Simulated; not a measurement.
# CH5BF2: the cost of one run

Method: PBE0-D4/def2-SVP; program: unnamed code, Gaussian basis.

23 further runs of the same task are left out: 1 that didn't finish, 22 set aside as unsound or not needed.

### Step 1. The system as given

The first end: 9 atoms, charge 0, spin multiplicity 1.

Atoms are counted from 1 here; the program's logs count them from 0.

Bond lengths: B1–C2 1.555 Å, B1–F3 1.323 Å, B1–F4 1.323 Å, C2–H7 1.096 Å, C2–H8 1.091 Å, C2–H9 1.091 Å, H5–H6 0.747 Å. Angles: C2–B1–F3 122.1°, C2–B1–F4 122.1°, F3–B1–F4 115.8°, B1–C2–H7 108.8°, B1–C2–H8 112.0°, B1–C2–H9 112.0°, H7–C2–H8 107.0°, H7–C2–H9 107.0°, H8–C2–H9 109.8°.

As a file:

```xyz
9
CH5BF2
B    -0.8121   -0.4168    0.0687
C    -0.3556    0.9865   -0.4205
F    -0.9188   -1.4477   -0.7539
F    -1.1532   -0.6466    1.3264
H     2.1753   -0.9332    0.6054
H     1.8696   -1.5792    0.8217
H    -1.2376    1.5523   -0.7424
H     0.1198    1.5622    0.3746
H     0.3126    0.9222   -1.2800
```

The second end:

```xyz
9
CH5BF2
B    -0.41139   -1.63367    0.76749
C     0.36022    1.29949   -0.61413
F    -1.18621   -1.92408   -0.25296
F    -0.94874   -1.01518    1.79447
H     1.28714    0.73472   -0.51016
H     0.74028   -1.93679    0.76851
H    -0.33612    0.75067   -1.24809
H    -0.08439    1.46161    0.36781
H     0.57912    2.26313   -1.07286
```

### Step 2. The band at PBE0-D4/def2-SVP

neb/in.yaml

```yaml
crystal:
  periodic: [false, false, false]
  atoms:
    - {symbol: B, position_ang: [-0.812141, -0.416780, 0.068744]}
    - {symbol: C, position_ang: [-0.355644, 0.986535, -0.420475]}
    - {symbol: F, position_ang: [-0.918798, -1.447674, -0.753852]}
    - {symbol: F, position_ang: [-1.153186, -0.646558, 1.326386]}
    - {symbol: H, position_ang: [2.175252, -0.933199, 0.605438]}
    - {symbol: H, position_ang: [1.869560, -1.579158, 0.821747]}
    - {symbol: H, position_ang: [-1.237591, 1.552344, -0.742395]}
    - {symbol: H, position_ang: [0.119815, 1.562187, 0.374554]}
    - {symbol: H, position_ang: [0.312630, 0.922203, -1.280047]}
basis:
  gaussian: {orbitals: def2-SVP}
hamiltonian: {xc: pbe0, dispersion: d4}
neb:
  images: 5
  climbing: true
  max_iterations: 40
  initial_path: idpp
  final_atoms:
    - {symbol: B, position_ang: [-0.411390, -1.633667, 0.767493]}
    - {symbol: C, position_ang: [0.360221, 1.299488, -0.614125]}
    - {symbol: F, position_ang: [-1.186213, -1.924077, -0.252960]}
    - {symbol: F, position_ang: [-0.948744, -1.015177, 1.794474]}
    - {symbol: H, position_ang: [1.287140, 0.734715, -0.510160]}
    - {symbol: H, position_ang: [0.740281, -1.936786, 0.768511]}
    - {symbol: H, position_ang: [-0.336119, 0.750669, -1.248093]}
    - {symbol: H, position_ang: [-0.084393, 1.461606, 0.367813]}
    - {symbol: H, position_ang: [0.579118, 2.263129, -1.072856]}
```

Run with:

```console
$ dft run in.yaml --threads 4 --pin off --events-out ev --progress --plain --max-ram 9574MiB
```

**Question.** How long does this run take on 4 threads of Arm Neoverse V1, shared host?

About 2.6 min.
